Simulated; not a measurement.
# PbO: a trial structure relaxed, part 2 of 3

Aim: relax a trial structure of PbO and see where it ends.

DFT PBE, scalar-relativistic, plane waves, PAW. Earlier steps stand in the parts before.

### Step 3. A loose first relaxation

Input file input.yaml:

```yaml
crystal:
  lattice:
    - [3.46023985, 0.0, 0.0]
    - [0.0, 3.46023985, 0.0]
    - [0.0, 0.0, 3.46023985]
  atoms:
    - { symbol: Pb, position: [0.5, 0.5, 0.5] }
    - { symbol: O, position: [0.0, 0.0, 0.0] }
basis:
  ecutwfc: 420
kpoints:
  mp_grid: { grid: [6, 6, 6] }
hamiltonian:
  xc: pbe
scf:
  occupations: { method: gaussian, width: 0.1 }
  lower_state_search: "off"
output:
  forces: true
  stress: true
  eigenvalues: true
relax:
  adjacent_minimum: "off"
  f_tol: 0.04
  max_steps: 70
  cell: { stress_tol: 0.4 }
```

Command:

```console
$ dft run input.yaml --threads 1 --pin off --max-ram 2048MiB --backend cpu --events-out ev --progress --plain --runs-dir out
```

The program printed:

```text
Warning: RAYON_NUM_THREADS=1 ignored (pool sized by the plan → 1); use --threads N
Engine: dft, x86_64-unknown-linux-gnu
Pseudopotentials: kind: paw
Pseudopotential: Pb, paw, valence charge 14, recommended cutoff 420 eV (normal), Pb.paw
Pseudopotential: O, paw, valence charge 6, recommended cutoff 420 eV (normal), O.paw
Functional definition: PBE
  parameter kappa = 0.804
  parameter beta = 0.06672455060314922
  exchange = pbe_x(kappa = kappa, mu = beta*pi^2/3)
  correlation = pbe_c(beta = beta)
Crystal: 2 atoms, lattice volume = 41.430 Å³
Basis set: ecut = 420 eV, 799 PW (Γ), exchange–correlation on 48×48×48 points (8 copies of the dense FFT grid, shifted against one another)
Bands: 14, of which v1, the nominal top of the filled ones, is band 10 counted from 1 (9 counted from 0)
Symmetry: 48 space group operations
Space group: Pm-3m (ITA 221), of the structure as read, at distance tolerance 3.5e-5 Å
k-points: 20 of 216
Non-local potential: Pb, projectors of the file, l = 0: 2, l = 1: 2, l = 2: 2, l = 3: 2
Non-local potential: O, projectors of the file, l = 0: 2, l = 1: 2, l = 2: 1
PAW form: soft (Blöchl's): semilocal exchange-correlation on the pseudo side does not see the compensation charge
PAW one-centre angular grid: Pb, 590 points (default); XC on 64 Gauss nodes
PAW one-centre angular grid: O, 110 points (default); XC on 64 Gauss nodes
Initial density: superposition of atomic densities (neutral atoms: chi_scale 0, normalization atom), corrected by the library's trained network
Initial wavefunctions: pseudopotential atomic-orbital guess
Functional: x = pbe(κ = 0.804, μ = 0.2195149727645171), c = pbe(β = 0.06672455060314922)
SCF iter   1: F=—  HF=-12472.175530 eV  |F-HF|=—  |Δ(HF+E_count)|=         —  Δρ=3.14e-3  dr2=5.73e-3  ethr=1.77e-3  ⟨swp⟩=5.6  Hψ=1563  notcnv=0
preconditioner: auto → none  [insulator: Δε(μ)=0.192 eV  Ē_g=16.588 eV  σ=0.100 eV  W_gap=0.80  n_scr=6 (ndim 8)  ℏωp=25.8 eV  f_vac=0.000  D(μ)=0.24/eV (n_scr^D=0)  ε∞_Penn≈3.4]
SCF iter   2: F=—  HF=-12472.174035 eV  |F-HF|=—  |Δ(HF+E_count)|=   1.49e-3  Δρ=8.99e-4  dr2=5.15e-4  ethr=2.87e-5  ⟨swp⟩=1.2  Hψ=453  notcnv=0
SCF iter   3: F=—  HF=-12472.174057 eV  |F-HF|=—  |Δ(HF+E_count)|=   2.14e-5  Δρ=2.30e-4  dr2=1.44e-5  ethr=2.57e-6  ⟨swp⟩=2.0  Hψ=431  notcnv=0
SCF iter   4: F=—  HF=-12472.173990 eV  |F-HF|=—  |Δ(HF+E_count)|=   6.69e-5  Δρ=5.35e-5  dr2=6.56e-7  ethr=7.21e-8  ⟨swp⟩=2.0  Hψ=441  notcnv=0
SCF iter   5: F=—  HF=-12472.173992 eV  |F-HF|=—  |Δ(HF+E_count)|=   1.77e-6  Δρ=1.83e-5  dr2=1.73e-7  ethr=3.28e-9  ⟨swp⟩=2.8  Hψ=460  notcnv=0
SCF iter   6: F=-12472.173992 eV  HF=-12472.173992 eV  |F-HF|=1.69e-9  |Δ(HF+E_count)|=  1.13e-10  Δρ=1.90e-6  dr2=1.99e-9  ethr=5.00e-10  ⟨swp⟩=5.0  Hψ=1165  notcnv=0
SCF 1 converged in 6 iterations: F = -12472.173992 eV  dr2 = 1.99e-9
relax step   1: F+E_penalty+E_count = -12472.17399171 eV  Δ(F+E_penalty+E_count) = +0.000e0 eV  max|allowed force component| = 1.469e-29 eV/Å  Δτ_max = 0.0000 Å  P = -12.190 GPa  Ω = 41.430 Å³  (6 SCF iters, dr2 threshold 1.00e-7 eV, accepted)
Crystal: 2 atoms, lattice volume = 35.662 Å³
Basis set: ecut = 420 eV, 739 PW (Γ), exchange–correlation on 48×48×48 points (8 copies of the dense FFT grid, shifted against one another)
Initial density: handed on by an earlier stage of this run
Initial wavefunctions: those handed on with the density
iter 1 solved again at ethr=4.29e-5 eV; its pass at ethr=3.10e-3 eV (dr2=8.58e-3 eV) is discarded
SCF iter   1: F=—  HF=-12472.520795 eV  |F-HF|=—  |Δ(HF+E_count)|=         —  Δρ=5.40e-3  dr2=8.23e-3  ethr=4.29e-5  ⟨swp⟩=1.4  Hψ=2008  notcnv=0
preconditioner: auto → none  [insulator: Δε(μ)=0.450 eV  Ē_g=17.341 eV  σ=0.100 eV  W_gap=1.00  n_scr=6 (ndim 8)  ℏωp=27.8 eV  f_vac=0.000  D(μ)=0.01/eV (n_scr^D=0)  ε∞_Penn≈3.6]
SCF iter   2: F=—  HF=-12472.520722 eV  |F-HF|=—  |Δ(HF+E_count)|=   7.30e-5  Δρ=2.30e-3  dr2=1.58e-3  ethr=4.12e-5  ⟨swp⟩=2.0  Hψ=371  notcnv=0
SCF iter   3: F=—  HF=-12472.520922 eV  |F-HF|=—  |Δ(HF+E_count)|=   2.00e-4  Δρ=3.07e-4  dr2=3.83e-5  ethr=7.89e-6  ⟨swp⟩=2.4  Hψ=367  notcnv=0
SCF iter   4: F=—  HF=-12472.520895 eV  |F-HF|=—  |Δ(HF+E_count)|=   2.73e-5  Δρ=6.63e-5  dr2=2.30e-6  ethr=1.92e-7  ⟨swp⟩=2.3  Hψ=465  notcnv=0
iter 5 did not close the SCF: its close was put off for the readings that it lacked (scf_convergence_deferred on its scf_iter line)
SCF iter   5: F=-12472.520895 eV  HF=-12472.520895 eV  |F-HF|=4.91e-8  |Δ(HF+E_count)|=   1.06e-7  Δρ=1.38e-5  dr2=3.43e-8  ethr=1.15e-8  ⟨swp⟩=2.5  Hψ=444  notcnv=0
SCF iter   6: F=-12472.520895 eV  HF=-12472.520895 eV  |F-HF|=8.44e-10  |Δ(HF+E_count)|=   5.38e-8  Δρ=1.35e-6  dr2=2.22e-10  ethr=1.71e-10  ⟨swp⟩=3.0  Hψ=1294  notcnv=0
SCF 2 converged in 6 iterations: F = -12472.520895 eV  dr2 = 2.22e-10
relax step   2: F+E_penalty+E_count = -12472.52089474 eV  Δ(F+E_penalty+E_count) = -3.469e-1 eV  max|allowed force component| = 2.541e-29 eV/Å  Δτ_max = 0.0000 Å  P = -5.309 GPa  Ω = 35.662 Å³  energy of the carried Pulay correction = +1.206e-2 eV  (6 SCF iters, dr2 threshold 2.00e-7 eV, accepted)
Crystal: 2 atoms, lattice volume = 32.213 Å³
Basis set: ecut = 420 eV, 619 PW (Γ), exchange–correlation on 48×48×48 points (8 copies of the dense FFT grid, shifted against one another)
iter 1 solved again at ethr=4.09e-5 eV; its pass at ethr=3.10e-3 eV (dr2=8.19e-3 eV) is discarded
SCF iter   1: F=—  HF=-12472.559171 eV  |F-HF|=—  |Δ(HF+E_count)|=         —  Δρ=5.43e-3  dr2=8.00e-3  ethr=4.09e-5  ⟨swp⟩=1.4  Hψ=2003  notcnv=0
preconditioner: auto → none  [insulator: Δε(μ)=0.640 eV  Ē_g=17.919 eV  σ=0.100 eV  W_gap=1.00  n_scr=6 (ndim 8)  ℏωp=29.3 eV  f_vac=0.000  D(μ)=0.00/eV (n_scr^D=0)  ε∞_Penn≈3.7]
SCF iter   2: F=—  HF=-12472.558395 eV  |F-HF|=—  |Δ(HF+E_count)|=   7.76e-4  Δρ=2.07e-3  dr2=1.32e-3  ethr=4.00e-5  ⟨swp⟩=1.6  Hψ=336  notcnv=0
SCF iter   3: F=—  HF=-12472.558359 eV  |F-HF|=—  |Δ(HF+E_count)|=   3.63e-5  Δρ=2.56e-4  dr2=2.22e-5  ethr=6.61e-6  ⟨swp⟩=2.1  Hψ=358  notcnv=0
SCF iter   4: F=—  HF=-12472.558361 eV  |F-HF|=—  |Δ(HF+E_count)|=   2.43e-6  Δρ=5.98e-5  dr2=1.39e-6  ethr=1.11e-7  ⟨swp⟩=2.7  Hψ=495  notcnv=0
iter 5 did not close the SCF: its close was put off for the readings that it lacked (scf_convergence_deferred on its scf_iter line)
SCF iter   5: F=-12472.558361 eV  HF=-12472.558361 eV  |F-HF|=2.60e-8  |Δ(HF+E_count)|=   5.99e-9  Δρ=1.12e-5  dr2=1.71e-8  ethr=6.93e-9  ⟨swp⟩=2.5  Hψ=471  notcnv=0
SCF iter   6: F=-12472.558361 eV  HF=-12472.558361 eV  |F-HF|=3.22e-10  |Δ(HF+E_count)|=   2.81e-8  Δρ=9.43e-7  dr2=1.16e-10  ethr=8.54e-11  ⟨swp⟩=3.0  Hψ=1300  notcnv=0
SCF 3 converged in 6 iterations: F = -12472.558361 eV  dr2 = 1.16e-10
relax step   3: F+E_penalty+E_count = -12472.55836134 eV  Δ(F+E_penalty+E_count) = -3.747e-2 eV  max|allowed force component| = 4.207e-29 eV/Å  Δτ_max = 0.0000 Å  P = +3.430 GPa  Ω = 32.213 Å³  energy of the carried Pulay correction = +2.017e-2 eV  (6 SCF iters, dr2 threshold 2.00e-7 eV, accepted)
Crystal: 2 atoms, lattice volume = 33.385 Å³
iter 1 solved again at ethr=7.14e-6 eV; its pass at ethr=3.10e-3 eV (dr2=1.43e-3 eV) is discarded
SCF iter   1: F=—  HF=-12472.567322 eV  |F-HF|=—  |Δ(HF+E_count)|=         —  Δρ=2.19e-3  dr2=1.41e-3  ethr=7.14e-6  ⟨swp⟩=1.2  Hψ=2067  notcnv=0
preconditioner: auto → none  [insulator: Δε(μ)=0.574 eV  Ē_g=17.701 eV  σ=0.100 eV  W_gap=1.00  n_scr=6 (ndim 8)  ℏωp=28.7 eV  f_vac=0.000  D(μ)=0.00/eV (n_scr^D=0)  ε∞_Penn≈3.6]
SCF iter   2: F=—  HF=-12472.567182 eV  |F-HF|=—  |Δ(HF+E_count)|=   1.40e-4  Δρ=8.11e-4  dr2=2.27e-4  ethr=7.05e-6  ⟨swp⟩=1.4  Hψ=295  notcnv=0
SCF iter   3: F=—  HF=-12472.567168 eV  |F-HF|=—  |Δ(HF+E_count)|=   1.36e-5  Δρ=1.01e-4  dr2=4.05e-6  ethr=1.14e-6  ⟨swp⟩=2.0  Hψ=351  notcnv=0
SCF iter   4: F=—  HF=-12472.567164 eV  |F-HF|=—  |Δ(HF+E_count)|=   4.09e-6  Δρ=2.26e-5  dr2=2.13e-7  ethr=2.02e-8  ⟨swp⟩=2.6  Hψ=493  notcnv=0
iter 5 did not close the SCF: its close was put off for the readings that it lacked (scf_convergence_deferred on its scf_iter line)
SCF iter   5: F=-12472.567164 eV  HF=-12472.567164 eV  |F-HF|=6.24e-9  |Δ(HF+E_count)|=   7.19e-9  Δρ=5.23e-6  dr2=4.20e-9  ethr=1.06e-9  ⟨swp⟩=2.4  Hψ=478  notcnv=0
SCF iter   6: F=-12472.567164 eV  HF=-12472.567164 eV  |F-HF|=5.82e-11  |Δ(HF+E_count)|=   7.12e-9  Δρ=6.13e-7  dr2=6.02e-11  ethr=2.10e-11  ⟨swp⟩=1.9  Hψ=1097  notcnv=0
SCF 4 converged in 6 iterations: F = -12472.567164 eV  dr2 = 6.02e-11
relax step   4: F+E_penalty+E_count = -12472.56716422 eV  Δ(F+E_penalty+E_count) = -8.803e-3 eV  max|allowed force component| = 1.729e-29 eV/Å  Δτ_max = 0.0000 Å  P = -0.128 GPa  Ω = 33.385 Å³  energy of the carried Pulay correction = +1.733e-2 eV  (6 SCF iters, dr2 threshold 2.00e-7 eV, accepted)
Initial wavefunctions: pseudopotential atomic-orbital guess (no wavefunctions were taken with the density)
iter 1 solved again at ethr=2.15e-7 eV; its pass at ethr=3.10e-3 eV (dr2=4.31e-5 eV) is discarded
SCF iter   1: F=—  HF=-12472.560802 eV  |F-HF|=—  |Δ(HF+E_count)|=         —  Δρ=7.30e-4  dr2=2.60e-5  ethr=2.15e-7  ⟨swp⟩=3.5  Hψ=2380  notcnv=0
preconditioner: auto → none  [insulator: Δε(μ)=0.574 eV  Ē_g=17.702 eV  σ=0.100 eV  W_gap=1.00  n_scr=6 (ndim 8)  ℏωp=28.7 eV  f_vac=0.000  D(μ)=0.00/eV (n_scr^D=0)  ε∞_Penn≈3.6]
SCF iter   2: F=—  HF=-12472.560828 eV  |F-HF|=—  |Δ(HF+E_count)|=   2.56e-5  Δρ=3.35e-4  dr2=4.30e-6  ethr=1.30e-7  ⟨swp⟩=2.1  Hψ=375  notcnv=0
SCF iter   3: F=—  HF=-12472.560842 eV  |F-HF|=—  |Δ(HF+E_count)|=   1.42e-5  Δρ=4.06e-5  dr2=7.05e-8  ethr=2.15e-8  ⟨swp⟩=2.0  Hψ=455  notcnv=0
SCF iter   4: F=—  HF=-12472.560844 eV  |F-HF|=—  |Δ(HF+E_count)|=   2.12e-6  Δρ=2.24e-6  dr2=7.72e-10  ethr=3.53e-10  ⟨swp⟩=2.0  Hψ=470  notcnv=0
iter 5 did not close the SCF: its close was put off for the readings that it lacked (scf_convergence_deferred on its scf_iter line)
SCF iter   5: F=-12472.560844 eV  HF=-12472.560844 eV  |F-HF|=7.09e-11  |Δ(HF+E_count)|=  5.62e-10  Δρ=6.88e-7  dr2=1.23e-10  ethr=3.86e-12  ⟨swp⟩=2.0  Hψ=463  notcnv=0
SCF iter   6: F=-12472.560844 eV  HF=-12472.560844 eV  |F-HF|=0.00e0  |Δ(HF+E_count)|=  1.64e-11  Δρ=8.18e-8  dr2=1.48e-12  ethr=1.00e-12  ⟨swp⟩=3.5  Hψ=1217  notcnv=0
SCF 5 converged in 6 iterations: F = -12472.560844 eV  dr2 = 1.48e-12
relax step   5: F+E_penalty+E_count = -12472.56084415 eV  Δ(F+E_penalty+E_count) = +6.320e-3 eV  max|allowed force component| = 2.386e-29 eV/Å  Δτ_max = 0.0000 Å  P = -0.501 GPa  Ω = 33.385 Å³  stress off target by 5.01e-1 GPa  SCF on the basis re-selected at this cell (its energy is not comparable with the rows above)  (6 SCF iters)
basis re-selected at this cell: Δ(F+E_penalty+E_count) = +6.320e-3 eV, ΔP = -0.373 GPa vs the last step (what re-selecting the basis moved, of the pressure what is left beyond the Pulay correction that the steps carried, after the strain that the cell walked since its last selection, with what the two solves' SCF thresholds leave and, on support functions, any second-order correction that the steps lacked; it is no measure of the basis error at this ecutwfc). This SCF's stress stands 5.01e-1 GPa from its target on what of the cell is left free (relax.cell.stress_tol is 4.00e-1 GPa) and its largest allowed force component is 2.39e-29 eV/Å (relax.f_tol is 4.00e-2 eV/Å): not within both, so this SCF does not close the relaxation
Crystal: 2 atoms, lattice volume = 33.208 Å³
iter 1 solved again at ethr=1.83e-7 eV; its pass at ethr=3.10e-3 eV (dr2=3.66e-5 eV) is discarded
SCF iter   1: F=—  HF=-12472.561560 eV  |F-HF|=—  |Δ(HF+E_count)|=         —  Δρ=3.20e-4  dr2=2.84e-5  ethr=1.83e-7  ⟨swp⟩=2.5  Hψ=1862  notcnv=0
preconditioner: auto → none  [insulator: Δε(μ)=0.584 eV  Ē_g=17.734 eV  σ=0.100 eV  W_gap=1.00  n_scr=6 (ndim 8)  ℏωp=28.8 eV  f_vac=0.000  D(μ)=0.00/eV (n_scr^D=0)  ε∞_Penn≈3.6]
SCF iter   2: F=—  HF=-12472.561551 eV  |F-HF|=—  |Δ(HF+E_count)|=   8.44e-6  Δρ=1.17e-4  dr2=4.47e-6  ethr=1.42e-7  ⟨swp⟩=1.9  Hψ=329  notcnv=0
iter 3 did not close the SCF: its close was put off for the readings that it lacked (scf_convergence_deferred on its scf_iter line)
SCF iter   3: F=-12472.561551 eV  HF=-12472.561551 eV  |F-HF|=3.66e-8  |Δ(HF+E_count)|=   2.02e-7  Δρ=1.49e-5  dr2=8.63e-8  ethr=2.24e-8  ⟨swp⟩=2.0  Hψ=335  notcnv=0
iter 4 did not close the SCF: its close was put off for the readings that it lacked (scf_convergence_deferred on its scf_iter line)
SCF iter   4: F=-12472.561551 eV  HF=-12472.561551 eV  |F-HF|=2.40e-9  |Δ(HF+E_count)|=   1.49e-9  Δρ=3.22e-6  dr2=4.34e-9  ethr=4.32e-10  ⟨swp⟩=2.5  Hψ=480  notcnv=0
iter 5 did not close the SCF: its close was put off for the readings that it lacked (scf_convergence_deferred on its scf_iter line)
SCF iter   5: F=-12472.561551 eV  HF=-12472.561551 eV  |F-HF|=1.47e-10  |Δ(HF+E_count)|=  2.69e-10  Δρ=8.10e-7  dr2=1.02e-10  ethr=2.17e-11  ⟨swp⟩=2.6  Hψ=494  notcnv=0
SCF iter   6: F=-12472.561551 eV  HF=-12472.561551 eV  |F-HF|=5.46e-12  |Δ(HF+E_count)|=  1.73e-10  Δρ=1.08e-7  dr2=1.85e-12  ethr=1.00e-12  ⟨swp⟩=1.7  Hψ=927  notcnv=0
SCF 6 converged in 6 iterations: F = -12472.561551 eV  dr2 = 1.85e-12
relax step   6: F+E_penalty+E_count = -12472.56155127 eV  Δ(F+E_penalty+E_count) = -7.071e-4 eV  max|allowed force component| = 1.054e-28 eV/Å  Δτ_max = 0.0000 Å  P = +0.005 GPa  Ω = 33.208 Å³  energy of the carried Pulay correction = +4.316e-4 eV  (6 SCF iters, dr2 threshold 2.00e-7 eV, accepted)
iter 1 solved again at ethr=1.09e-7 eV; its pass at ethr=3.10e-3 eV (dr2=2.18e-5 eV) is discarded
SCF iter   1: F=—  HF=-12472.561190 eV  |F-HF|=—  |Δ(HF+E_count)|=         —  Δρ=3.15e-5  dr2=5.89e-8  ethr=1.09e-7  ⟨swp⟩=3.2  Hψ=2383  notcnv=0
preconditioner: auto → none  [insulator: Δε(μ)=0.584 eV  Ē_g=17.733 eV  σ=0.100 eV  W_gap=1.00  n_scr=6 (ndim 8)  ℏωp=28.8 eV  f_vac=0.000  D(μ)=0.00/eV (n_scr^D=0)  ε∞_Penn≈3.6]
SCF iter   2: F=—  HF=-12472.561183 eV  |F-HF|=—  |Δ(HF+E_count)|=   7.45e-6  Δρ=1.41e-5  dr2=8.44e-9  ethr=2.95e-10  ⟨swp⟩=2.0  Hψ=465  notcnv=0
iter 3 did not close the SCF: its close was put off for the readings that it lacked (scf_convergence_deferred on its scf_iter line)
SCF iter   3: F=-12472.561183 eV  HF=-12472.561183 eV  |F-HF|=6.35e-10  |Δ(HF+E_count)|=   2.63e-8  Δρ=1.86e-6  dr2=1.81e-10  ethr=4.22e-11  ⟨swp⟩=2.0  Hψ=467  notcnv=0
iter 4 did not close the SCF: its close was put off for the readings that it lacked (scf_convergence_deferred on its scf_iter line)
SCF iter   4: F=-12472.561183 eV  HF=-12472.561183 eV  |F-HF|=1.82e-12  |Δ(HF+E_count)|=  6.77e-10  Δρ=2.20e-7  dr2=1.07e-11  ethr=1.00e-12  ⟨swp⟩=2.0  Hψ=479  notcnv=0
iter 5 did not close the SCF: its close was put off for the readings that it lacked (scf_convergence_deferred on its scf_iter line)
SCF iter   5: F=-12472.561183 eV  HF=-12472.561183 eV  |F-HF|=5.46e-12  |Δ(HF+E_count)|=  1.82e-12  Δρ=5.52e-8  dr2=3.97e-13  ethr=1.00e-12  ⟨swp⟩=1.0  Hψ=280  notcnv=0
iter 6 did not close the SCF: its close was put off for the readings that it lacked (scf_convergence_deferred on its scf_iter line)
SCF iter   6: F=-12472.561183 eV  HF=-12472.561183 eV  |F-HF|=3.64e-12  |Δ(HF+E_count)|=    0.00e0  Δρ=7.50e-9  dr2=9.89e-15  ethr=1.00e-12  ⟨swp⟩=1.0  Hψ=280  notcnv=0
SCF iter   7: F=-12472.561183 eV  HF=-12472.561183 eV  |F-HF|=0.00e0  |Δ(HF+E_count)|=  3.64e-12  Δρ=1.14e-9  dr2=1.92e-16  ethr=1.00e-12  ⟨swp⟩=1.8  Hψ=853  notcnv=0
SCF 7 converged in 7 iterations: F = -12472.561183 eV  dr2 = 1.92e-16
relax step   7: F+E_penalty+E_count = -12472.56118297 eV  Δ(F+E_penalty+E_count) = +3.683e-4 eV  max|allowed force component| = 4.641e-29 eV/Å  Δτ_max = 0.0000 Å  P = -0.010 GPa  Ω = 33.208 Å³  stress off target by 1.03e-2 GPa  SCF on the basis re-selected at this cell (its energy is not comparable with the rows above)  (7 SCF iters)
basis re-selected at this cell: Δ(F+E_penalty+E_count) = +3.683e-4 eV, ΔP = -0.015 GPa vs the last step (what re-selecting the basis moved, of the pressure what is left beyond the Pulay correction that the steps carried, after the strain that the cell walked since its last selection, with what the two solves' SCF thresholds leave and, on support functions, any second-order correction that the steps lacked; it is no measure of the basis error at this ecutwfc). This SCF's stress stands 1.03e-2 GPa from its target on what of the cell is left free (relax.cell.stress_tol is 4.00e-1 GPa) and its largest allowed force component is 4.64e-29 eV/Å (relax.f_tol is 4.00e-2 eV/Å): within both
SCF converged after 7 iterations
Free energy (F): -12472.561183 eV
Harris-Foulkes:  -12472.561183 eV  (|F-HF|=0.00e0)
Internal energy: -12472.561182 eV  (E = F + TS)
E sigma→0 (E₀):  -12472.561182 eV
Entropy (-TS):   -0.000001 eV (-0.001 meV/atom)
Fermi energy:    10.928529 eV
--- Per-component energies (eV) ---
  E_band       = -4.585748
  E_kinetic    = 459.451801
  E_local      = -1127.047186  (includes V_loc(G=0)·N_el)
  E_nonlocal   = 398.156133
  E_hartree    = 428.402508
  E_xc         = -295.176737
  E_vxc        = -227.178652  (∫ρ·V_xc dr)
  E_paw        = -10560.099079  (= ΣΔE_a)
  E_vpaw       = -364.775229  (= ΣTr[D̂ρ^β])
  E_aug_tail   = 0.002369  (compensation charges beyond the density's cutoff)
  E_ewald      = -1776.250991
  E_smearing   = -0.000001  (= −TS)
  E_closure    = 0.000000  (closes the sum)
  Σ components = -12472.561183   (vs F -12472.561183, Δ=0.00e0)
--- Forces (eV/Å), atoms counted from 1 ---
  atom   1  Pb     0.00000000    -0.00000000     0.00000000
  atom   2  O     -0.00000000     0.00000000    -0.00000000
  max |Σ_I F_I| component: 9.23e-29 eV/Å
--- Stress (GPa, compression-positive) ---
       -0.010310       0.000000      -0.000000
        0.000000      -0.010310       0.000000
       -0.000000       0.000000      -0.010310
  P = ⅓ Tr σ = -0.0103 GPa (-0.103 kbar)
--- Band table (eV; the first three rows and the last of 20) ---
  k-point 0: bands = ["-6.1375", "-5.9113", "-5.9113", "-5.2702", "-5.2702", "-5.2702", "2.5724", "9.2298", "9.2298", "9.2298", "19.3176", "19.3176", "19.3176", "20.5775"]
  k-point 1: bands = ["-5.9865", "-5.9033", "-5.7979", "-5.3142", "-5.3142", "-5.2666", "2.4193", "9.2609", "9.4098", "9.4098", "16.3900", "19.1860", "19.1860", "20.7848"]
  k-point 2: bands = ["-5.8872", "-5.6738", "-5.5569", "-5.4008", "-5.4008", "-5.2593", "2.1070", "9.6199", "9.7931", "9.7931", "13.1864", "18.8280", "18.8280", "21.3843"]
  k-point 19: bands = ["-5.6533", "-5.6533", "-5.6533", "-5.1223", "-5.1223", "-4.9114", "7.4168", "8.7820", "8.7820", "8.7820", "11.6987", "11.6987", "11.6987", "23.9946"]
--- Relaxed structure (5 steps of the walk, 5 accepted, 2 SCFs on fresh bases) ---
  F+E_penalty+E_count = -12472.56118297 eV   max|allowed force component| = 4.641e-29 eV/Å   (the final SCF, on the basis selected at the relaxed cell)
  cell:  # Å, volume = 33.2075 Å³
    - [3.214243327411342, 4.012354050806741e-34, 1.9098805281840088e-33]
    - [4.012354050806741e-34, 3.214243327411342, 0.0]
    - [8.82717891177483e-34, 0.0, 3.214243327411342]
  atoms:
    - { symbol: Pb, position: [0.49999999999999994, 0.49999999999999994, 0.49999999999999994] }
    - { symbol: O, position: [-1.1595595175058736e-35, 1.4494493966302894e-37, -1.6873811800512624e-47] }
```

Wall time 7.1 s (1 thread of Intel Xeon Platinum 8259CL at 2.50GHz (Skylake/Cascade Lake), shared host); peak memory 0.33 GiB.

Step by step:

| step | E - E(step 1) (eV/cell) | largest force component (eV/Å) | pressure (GPa) | volume (Å³) |
| --- | --- | --- | --- | --- |
| 1 | 0.0000 | 0.0000 | -12.19 | 41.43 |
| 2 | -0.3469 | 0.0000 | -5.31 | 35.66 |
| 3 | -0.3844 | 0.0000 | 3.43 | 32.21 |
| 4 | -0.3932 | 0.0000 | -0.13 | 33.38 |
| 5 | -0.3869 | 0.0000 | -0.50 | 33.38 |
| 6 | -0.3876 | 0.0000 | 0.00 | 33.21 |
| 7 | -0.3872 | 0.0000 | -0.01 | 33.21 |

Step 1 is the start. Steps 5, 7 each repeat the geometry before them on a plane-wave basis chosen anew, so the energy can jump there without any move.

|  | before | after | change |
| --- | --- | --- | --- |
| a (Å) | 3.460 | 3.214 | -7.1 % |
| b (Å) | 3.460 | 3.214 | -7.1 % |
| c (Å) | 3.460 | 3.214 | -7.1 % |
| volume (Å³/atom) | 20.72 | 16.60 | -19.8 % |
| shortest distance (Å) | 2.997 | 2.784 | -7.1 % |
| space group (0.01 Å) | Pm-3m | Pm-3m | same |

Forces and stress were held to the start's 48 operations: a distortion of lower symmetry was not tested.

(Part 2 of 3 ends here.)
